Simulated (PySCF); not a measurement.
# CH₆N₂Si₂: core binding energies at several levels of theory, part 3 of 4

PySCF 2.14.0. Atoms count from 0. Earlier steps stand in the parts before.

### 7 Core-electron binding energies: HF, X2C

What the job is given:

```
{"job": {"kind": "xps", "xc": "HF"}, "charge": 0, "multiplicity": 1}
N      3.091082    -1.482728    -0.103997
C      2.288060    -0.729468     0.261194
Si     0.972367     0.486601     0.801950
N     -0.255152     0.664669    -0.394408
Si    -1.712793    -0.284192    -0.595667
H      1.690555     1.769016     1.028107
H      0.389755    -0.068826     2.050153
H     -0.027530     1.296458    -1.159023
H     -1.629327    -1.212957    -1.763496
H     -2.891700     0.610335    -0.798727
H     -1.876821    -1.074421     0.658136
```

Level: delta-SCF UKS HF, pcX-2 on the ionised atom, pcseg-1 elsewhere, spin-free X2C.

Standard output:

```text
ground state, core basis on atom 0 (N), 139 functions
  cycle   1  E = -729.20528900  |g| = 5.09e-01
  cycle   2  E = -729.26366200  |g| = 4.02e-01
  cycle   3  E = -729.29743960  |g| = 7.69e-02
  cycle   4  E = -729.29968209  |g| = 1.69e-02
  cycle   5  E = -729.29978686  |g| = 6.00e-03
  cycle   6  E = -729.29979759  |g| = 2.34e-03
  cycle   7  E = -729.29979939  |g| = 5.89e-04
  cycle   8  E = -729.29979952  |g| = 1.38e-04
  E(ground) = -729.29979952 Eh
hole in N 1s of atom 0
  cycle   1  E = -713.70960674  |g| = 1.82e+00
  cycle   2  E = -713.96517299  |g| = 1.24e+00
  cycle   3  E = -714.38826752  |g| = 2.24e-01
  cycle   4  E = -714.40752717  |g| = 5.51e-02
  cycle   5  E = -714.40971324  |g| = 2.75e-02
  cycle   6  E = -714.41189433  |g| = 2.25e-02
  cycle   7  E = -714.41392798  |g| = 1.84e-02
  cycle   8  E = -714.41637610  |g| = 1.16e-02
  cycle   9  E = -714.41664617  |g| = 1.61e-03
  cycle  10  E = -714.41665261  |g| = 5.18e-04
  cycle  11  E = -714.41665288  |g| = 1.85e-04
  E(ion) = -714.41665288 Eh   <S^2> = 1.0110   hole on atom = 1.000   binding energy = 404.991 eV
ground state, core basis on atom 1 (C), 139 functions
  cycle   1  E = -729.29266213  |g| = 3.33e-02
  cycle   2  E = -729.29275109  |g| = 1.95e-02
  cycle   3  E = -729.29282378  |g| = 6.37e-03
  cycle   4  E = -729.29283251  |g| = 2.71e-04
  E(ground) = -729.29283251 Eh
hole in C 1s of atom 1
  cycle   1  E = -718.03529655  |g| = 1.48e+00
  cycle   2  E = -718.23856452  |g| = 9.75e-01
  cycle   3  E = -718.53013094  |g| = 3.08e-01
  cycle   4  E = -718.56673123  |g| = 5.48e-02
  cycle   5  E = -718.56921966  |g| = 2.86e-02
  cycle   6  E = -718.57155989  |g| = 2.78e-02
  cycle   7  E = -718.57348981  |g| = 2.76e-02
  cycle   8  E = -718.57621071  |g| = 2.71e-02
  cycle   9  E = -718.55738789  |g| = 1.15e-01
  cycle  10  E = -718.58674788  |g| = 7.66e-03
  cycle  11  E = -718.58712761  |g| = 1.61e-03
  cycle  12  E = -718.58712034  |g| = 1.87e-03
  cycle  13  E = -718.58713756  |g| = 3.18e-04
  E(ion) = -718.58713756 Eh   <S^2> = 1.3335   hole on atom = 1.000   binding energy = 291.317 eV
ground state, core basis on atom 2 (Si), 150 functions
  cycle   1  E = -729.36011059  |g| = 7.54e-02
  cycle   2  E = -729.36040183  |g| = 8.82e-03
  cycle   3  E = -729.36041757  |g| = 3.01e-03
  cycle   4  E = -729.36041968  |g| = 1.36e-03
  cycle   5  E = -729.36042015  |g| = 4.63e-04
  E(ground) = -729.36042015 Eh
hole in Si 1s of atom 2
  cycle   1  E = -660.36213577  |g| = 4.32e+00
  cycle   2  E = -661.28522752  |g| = 1.01e+00
  cycle   3  E = -661.38936706  |g| = 1.78e-01
  cycle   4  E = -661.39771401  |g| = 1.04e-01
  cycle   5  E = -661.40246312  |g| = 1.07e-02
  cycle   6  E = -661.40253652  |g| = 4.10e-03
  cycle   7  E = -661.40255709  |g| = 2.06e-03
  cycle   8  E = -661.40256452  |g| = 1.23e-03
  cycle   9  E = -661.40256894  |g| = 7.33e-04
  cycle  10  E = -661.40257111  |g| = 6.21e-04
  cycle  11  E = -661.40257278  |g| = 5.97e-04
  cycle  12  E = -661.40257451  |g| = 5.86e-04
  cycle  13  E = -661.40258227  |g| = 5.43e-04
  cycle  14  E = -661.40260544  |g| = 3.86e-04
  cycle  15  E = -661.40261710  |g| = 2.01e-04
  E(ion) = -661.40261710 Eh   <S^2> = 0.7646   hole on atom = 1.000   binding energy = 1849.226 eV
hole in Si 2p of atom 2
  cycle   1  E = -725.07693375  |g| = 1.21e+00
  cycle   2  E = -725.34420843  |g| = 4.29e-01
  cycle   3  E = -725.38431199  |g| = 1.17e-01
  cycle   4  E = -725.38958162  |g| = 3.82e-02
  cycle   5  E = -725.39030941  |g| = 7.53e-03
  cycle   6  E = -725.39037296  |g| = 4.00e-03
  cycle   7  E = -725.39040344  |g| = 2.38e-03
  cycle   8  E = -725.39041730  |g| = 1.74e-03
  cycle   9  E = -725.39042838  |g| = 1.56e-03
  cycle  10  E = -725.39043831  |g| = 1.53e-03
  cycle  11  E = -725.39045501  |g| = 1.49e-03
  cycle  12  E = -725.39052169  |g| = 1.35e-03
  cycle  13  E = -725.39067214  |g| = 9.16e-04
  cycle  14  E = -725.39067457  |g| = 5.90e-04
  cycle  15  E = -725.39069094  |g| = 1.72e-04
  E(ion) = -725.39069094 Eh   <S^2> = 0.8141   hole on atom = 1.002   binding energy = 108.022 eV
  2p3/2 = 107.815 eV   2p1/2 = 108.410 eV
ground state, core basis on atom 3 (N), 139 functions
  cycle   1  E = -729.30300408  |g| = 3.30e-02
  cycle   2  E = -729.30313075  |g| = 6.95e-03
  cycle   3  E = -729.30313989  |g| = 4.03e-03
  cycle   4  E = -729.30314332  |g| = 5.56e-04
  cycle   5  E = -729.30314347  |g| = 3.24e-04
  E(ground) = -729.30314347 Eh
hole in N 1s of atom 3
  cycle   1  E = -713.73198570  |g| = 1.85e+00
  cycle   2  E = -714.14749587  |g| = 1.04e+00
  cycle   3  E = -714.43495288  |g| = 1.10e-01
  cycle   4  E = -714.43900506  |g| = 2.65e-02
  cycle   5  E = -714.43942816  |g| = 1.77e-02
  cycle   6  E = -714.43972216  |g| = 7.04e-03
  cycle   7  E = -714.43980486  |g| = 1.79e-03
  cycle   8  E = -714.43980987  |g| = 5.70e-04
  cycle   9  E = -714.43981042  |g| = 3.08e-04
  E(ion) = -714.43981042 Eh   <S^2> = 0.7755   hole on atom = 1.000   binding energy = 404.452 eV
ground state, core basis on atom 4 (Si), 150 functions
  cycle   1  E = -729.35791928  |g| = 7.62e-02
  cycle   2  E = -729.35819359  |g| = 1.57e-02
  cycle   3  E = -729.35823020  |g| = 7.97e-03
  cycle   4  E = -729.35824415  |g| = 8.56e-04
  cycle   5  E = -729.35824450  |g| = 2.46e-04
  E(ground) = -729.35824450 Eh
hole in Si 1s of atom 4
  cycle   1  E = -660.38965375  |g| = 4.31e+00
  cycle   2  E = -661.33722968  |g| = 9.94e-01
  cycle   3  E = -661.42872948  |g| = 8.30e-02
  cycle   4  E = -661.43050051  |g| = 2.42e-02
  cycle   5  E = -661.43076129  |g| = 7.43e-03
  cycle   6  E = -661.43080312  |g| = 3.32e-03
  cycle   7  E = -661.43081746  |g| = 1.96e-03
  cycle   8  E = -661.43082361  |g| = 1.11e-03
  cycle   9  E = -661.43082668  |g| = 3.75e-04
  E(ion) = -661.43082668 Eh   <S^2> = 0.7544   hole on atom = 1.000   binding energy = 1848.399 eV
hole in Si 2p of atom 4
  cycle   1  E = -725.10345809  |g| = 1.20e+00
  cycle   2  E = -725.38951479  |g| = 3.85e-01
  cycle   3  E = -725.41494865  |g| = 3.15e-02
  cycle   4  E = -725.41542785  |g| = 1.56e-02
  cycle   5  E = -725.41557970  |g| = 7.22e-03
  cycle   6  E = -725.41564054  |g| = 4.12e-03
  cycle   7  E = -725.41567091  |g| = 2.19e-03
  cycle   8  E = -725.41567969  |g| = 8.77e-04
  cycle   9  E = -725.41568146  |g| = 2.63e-04
  E(ion) = -725.41568146 Eh   <S^2> = 0.7596   hole on atom = 1.002   binding energy = 107.283 eV
  2p3/2 = 107.075 eV   2p1/2 = 107.669 eV
```

Wall time 20 s (1 thread of Intel Xeon 6975P-C, shared host); peak memory 0.56 GiB.

Binding energies by hole, beside the orbital energy of the ground state; the difference holds orbital relaxation and, for a density functional, its self-interaction error:

```tsv
hole	stands for	environment	ΔSCF (eV; 2p as the shell's mean)	−ε (eV)	⟨S²⟩
N1s on N0	N0	nitrile nitrogen	404.99 (doubtful)	424.2	1.011
C1s on C1	C1	nitrile carbon	291.32 (doubtful)	306.3	1.333
Si1s on Si2	Si2	silicon bonded to C, N, 2 H	1849.23	1877.5	0.765
Si2p on Si2	Si2	silicon bonded to C, N, 2 H	108.01	116.5	0.814
N1s on N3	N3	nitrogen bonded to 2 Si, H	404.45	423.7	0.775
Si1s on Si4	Si4	silicon bonded to N, 3 H	1848.40	1876.7	0.754
Si2p on Si4	Si4	silicon bonded to N, 3 H	107.27	115.8	0.760
```

Doubtful: the ion did not converge, its hole moved, or its ⟨S²⟩ is well above 0.75.

With the spin-orbit splitting: Si2 2p3/2 107.81, 2p1/2 108.41 eV; Si4 2p3/2 107.08, 2p1/2 107.67 eV. The table gives each 2p level as the mean over the whole 2p shell (two parts 2p3/2, one part 2p1/2), which differs a little from the single hole in the log.

### 8 Core-electron binding energies: SCAN, X2C

Settings changed since step 7:

```diff
@@ -1,2 +1,2 @@
-{"job": {"kind": "xps", "xc": "HF"}, "charge": 0, "multiplicity": 1}
+{"job": {"kind": "xps", "basis": "pcX-1"}, "charge": 0, "multiplicity": 1}
 N      3.091082    -1.482728    -0.103997
```

With the program's defaults for keys left out, this is: delta-SCF UKS SCAN, pcX-1 on the ionised atom, pcseg-1 elsewhere, spin-free X2C.

Standard output:

```text
ground state, core basis on atom 0 (N), 118 functions
  cycle   1  E = -731.20662520  |g| = 5.39e-01
  cycle   2  E = -731.00664711  |g| = 1.06e+00
  cycle   3  E = -731.25245941  |g| = 3.04e-01
  cycle   4  E = -731.27179190  |g| = 8.52e-02
  cycle   5  E = -731.27348909  |g| = 2.14e-02
  cycle   6  E = -731.27361383  |g| = 3.36e-03
  cycle   7  E = -731.27361641  |g| = 1.02e-03
  cycle   8  E = -731.27361606  |g| = 1.90e-04
  E(ground) = -731.34202810 Eh
hole in N 1s of atom 0
  cycle   1  E = -715.68467226  |g| = 1.84e+00
  cycle   2  E = -710.90276890  |g| = 2.69e+00
  cycle   3  E = -714.42247224  |g| = 1.39e+00
  cycle   4  E = -716.35422975  |g| = 2.30e-01
  cycle   5  E = -716.35189600  |g| = 2.41e-01
  cycle   6  E = -716.38001362  |g| = 5.83e-02
  cycle   7  E = -716.38128489  |g| = 3.41e-02
  cycle   8  E = -716.38177230  |g| = 8.61e-03
  cycle   9  E = -716.38185431  |g| = 4.15e-03
  cycle  10  E = -716.38188360  |g| = 1.48e-03
  cycle  11  E = -716.38188805  |g| = 5.10e-04
  cycle  12  E = -716.38188730  |g| = 2.13e-04
  E(ion) = -716.45027425 Eh   <S^2> = 0.8213   hole on atom = 1.000   binding energy = 405.225 eV
ground state, core basis on atom 1 (C), 118 functions
  cycle   1  E = -731.26862511  |g| = 7.66e-02
  cycle   2  E = -731.25742599  |g| = 2.32e-01
  cycle   3  E = -731.26982748  |g| = 1.22e-02
  cycle   4  E = -731.26986297  |g| = 4.17e-03
  cycle   5  E = -731.26986731  |g| = 1.84e-03
  cycle   6  E = -731.26986798  |g| = 2.95e-04
  E(ground) = -731.34168929 Eh
hole in C 1s of atom 1
  cycle   1  E = -720.00683680  |g| = 1.50e+00
  cycle   2  E = -714.18529058  |g| = 2.61e+00
  cycle   3  E = -716.02306937  |g| = 1.75e+00
  cycle   4  E = -720.15156591  |g| = 9.55e-01
  cycle   5  E = -719.67087832  |g| = 9.55e-01
  cycle   6  E = -720.52936070  |g| = 2.05e-01
  cycle   7  E = -720.53656308  |g| = 1.76e-01
  cycle   8  E = -720.55154779  |g| = 2.27e-02
  cycle   9  E = -720.55196810  |g| = 9.49e-03
  cycle  10  E = -720.55209256  |g| = 4.91e-03
  cycle  11  E = -720.55217211  |g| = 2.86e-03
  cycle  12  E = -720.55220833  |g| = 1.09e-03
  cycle  13  E = -720.55221136  |g| = 4.05e-04
  E(ion) = -720.62230808 Eh   <S^2> = 0.8205   hole on atom = 1.000   binding energy = 291.689 eV
ground state, core basis on atom 2 (Si), 130 functions
  cycle   1  E = -731.37015187  |g| = 1.88e-01
  cycle   2  E = -731.36588180  |g| = 1.49e-01
  cycle   3  E = -731.36002744  |g| = 2.15e-01
  cycle   4  E = -731.37084888  |g| = 1.45e-02
  cycle   5  E = -731.37089715  |g| = 3.19e-03
  cycle   6  E = -731.37089840  |g| = 8.51e-04
  cycle   7  E = -731.37090075  |g| = 3.22e-04
  E(ground) = -731.39928215 Eh
hole in Si 1s of atom 2
  cycle   1  E = -662.39315119  |g| = 4.35e+00
  cycle   2  E = -662.17558308  |g| = 2.26e+00
  cycle   3  E = -662.18119327  |g| = 1.53e+00
  cycle   4  E = -663.16840409  |g| = 7.58e-01
  cycle   5  E = -663.41426261  |g| = 2.33e-01
  cycle   6  E = -663.43859604  |g| = 8.60e-02
  cycle   7  E = -663.44156140  |g| = 3.50e-02
  cycle   8  E = -663.44217516  |g| = 5.39e-03
  cycle   9  E = -663.44219170  |g| = 2.04e-03
  cycle  10  E = -663.44219440  |g| = 4.04e-04
  E(ion) = -663.47898276 Eh   <S^2> = 0.7521   hole on atom = 1.000   binding energy = 1848.205 eV
hole in Si 2p of atom 2
  cycle   1  E = -727.05327085  |g| = 1.23e+00
  cycle   2  E = -726.69800906  |g| = 1.27e+00
  cycle   3  E = -726.98045146  |g| = 8.95e-01
  cycle   4  E = -727.35242611  |g| = 2.00e-01
  cycle   5  E = -727.36793637  |g| = 7.82e-02
  cycle   6  E = -727.37062706  |g| = 3.36e-02
  cycle   7  E = -727.37115735  |g| = 9.56e-03
  cycle   8  E = -727.37120107  |g| = 2.42e-03
  cycle   9  E = -727.37120461  |g| = 4.54e-04
  E(ion) = -727.41034029 Eh   <S^2> = 0.7520   hole on atom = 1.003   binding energy = 108.545 eV
  2p3/2 = 108.359 eV   2p1/2 = 108.980 eV
ground state, core basis on atom 3 (N), 118 functions
  cycle   1  E = -731.27237092  |g| = 4.84e-02
  cycle   2  E = -731.27162874  |g| = 7.44e-02
  cycle   3  E = -731.27275908  |g| = 2.11e-02
  cycle   4  E = -731.27282333  |g| = 1.33e-02
  cycle   5  E = -731.27285822  |g| = 3.00e-03
  cycle   6  E = -731.27286229  |g| = 2.76e-04
  E(ground) = -731.34068872 Eh
hole in N 1s of atom 3
  cycle   1  E = -715.68033048  |g| = 1.86e+00
  cycle   2  E = -714.93480551  |g| = 2.09e+00
  cycle   3  E = -716.27110153  |g| = 5.34e-01
  cycle   4  E = -716.15301510  |g| = 6.82e-01
  cycle   5  E = -716.38736134  |g| = 9.25e-02
  cycle   6  E = -716.39130584  |g| = 1.98e-02
  cycle   7  E = -716.39154604  |g| = 4.86e-03
  cycle   8  E = -716.39156003  |g| = 1.47e-03
  cycle   9  E = -716.39156184  |g| = 4.34e-04
  E(ion) = -716.45852989 Eh   <S^2> = 0.7650   hole on atom = 1.000   binding energy = 404.964 eV
ground state, core basis on atom 4 (Si), 130 functions
  cycle   1  E = -731.37047282  |g| = 1.85e-01
  cycle   2  E = -731.36995306  |g| = 6.72e-02
  cycle   3  E = -731.36915745  |g| = 8.47e-02
  cycle   4  E = -731.37077446  |g| = 1.96e-02
  cycle   5  E = -731.37081795  |g| = 1.29e-02
  cycle   6  E = -731.37085564  |g| = 2.97e-04
  cycle   7  E = -731.37085687  |g| = 8.07e-05
  E(ground) = -731.39856289 Eh
hole in Si 1s of atom 4
  cycle   1  E = -662.41748496  |g| = 4.35e+00
  cycle   2  E = -661.79207514  |g| = 2.31e+00
  cycle   3  E = -658.73425672  |g| = 2.41e+00
  cycle   4  E = -663.33511666  |g| = 5.00e-01
  cycle   5  E = -663.36274329  |g| = 4.51e-01
  cycle   6  E = -663.46056037  |g| = 1.03e-01
  cycle   7  E = -663.46555880  |g| = 4.99e-02
  cycle   8  E = -663.46605200  |g| = 3.81e-02
  cycle   9  E = -663.46672168  |g| = 4.82e-03
  cycle  10  E = -663.46673482  |g| = 1.20e-03
  cycle  11  E = -663.46673661  |g| = 2.56e-04
  E(ion) = -663.50320207 Eh   <S^2> = 0.7521   hole on atom = 1.000   binding energy = 1847.527 eV
hole in Si 2p of atom 4
  cycle   1  E = -727.07438959  |g| = 1.23e+00
  cycle   2  E = -726.96288098  |g| = 1.04e+00
  cycle   3  E = -727.34477978  |g| = 2.83e-01
  cycle   4  E = -727.35526497  |g| = 2.71e-01
  cycle   5  E = -727.38606738  |g| = 8.84e-02
  cycle   6  E = -727.38969684  |g| = 2.67e-02
  cycle   7  E = -727.39003234  |g| = 5.37e-03
  cycle   8  E = -727.39004614  |g| = 1.45e-03
  cycle   9  E = -727.39004729  |g| = 3.90e-04
  E(ion) = -727.42908154 Eh   <S^2> = 0.7514   hole on atom = 1.002   binding energy = 108.015 eV
  2p3/2 = 107.778 eV   2p1/2 = 108.399 eV
```

Wall time 19 s (1 thread of Intel Xeon 6975P-C, shared host); peak memory 0.56 GiB.

The holes in one table. −ε is the ground-state orbital energy:

```tsv
hole	stands for	environment	ΔSCF (eV; 2p as the shell's mean)	−ε (eV)	⟨S²⟩
N1s on N0	N0	nitrile nitrogen	405.23	386.0	0.821
C1s on C1	C1	nitrile carbon	291.69	274.1	0.821
Si1s on Si2	Si2	silicon bonded to C, N, 2 H	1848.21	1794.8	0.752
Si2p on Si2	Si2	silicon bonded to C, N, 2 H	108.57	97.6	0.752
N1s on N3	N3	nitrogen bonded to 2 Si, H	404.96	386.1	0.765
Si1s on Si4	Si4	silicon bonded to N, 3 H	1847.53	1794.1	0.752
Si2p on Si4	Si4	silicon bonded to N, 3 H	107.98	97.0	0.751
```

With the spin-orbit splitting: Si2 2p3/2 108.36, 2p1/2 108.98 eV; Si4 2p3/2 107.78, 2p1/2 108.40 eV. The table gives each 2p level as the mean over the whole 2p shell (two parts 2p3/2, one part 2p1/2), which differs a little from the single hole in the log.

[end of part 3 of 4]
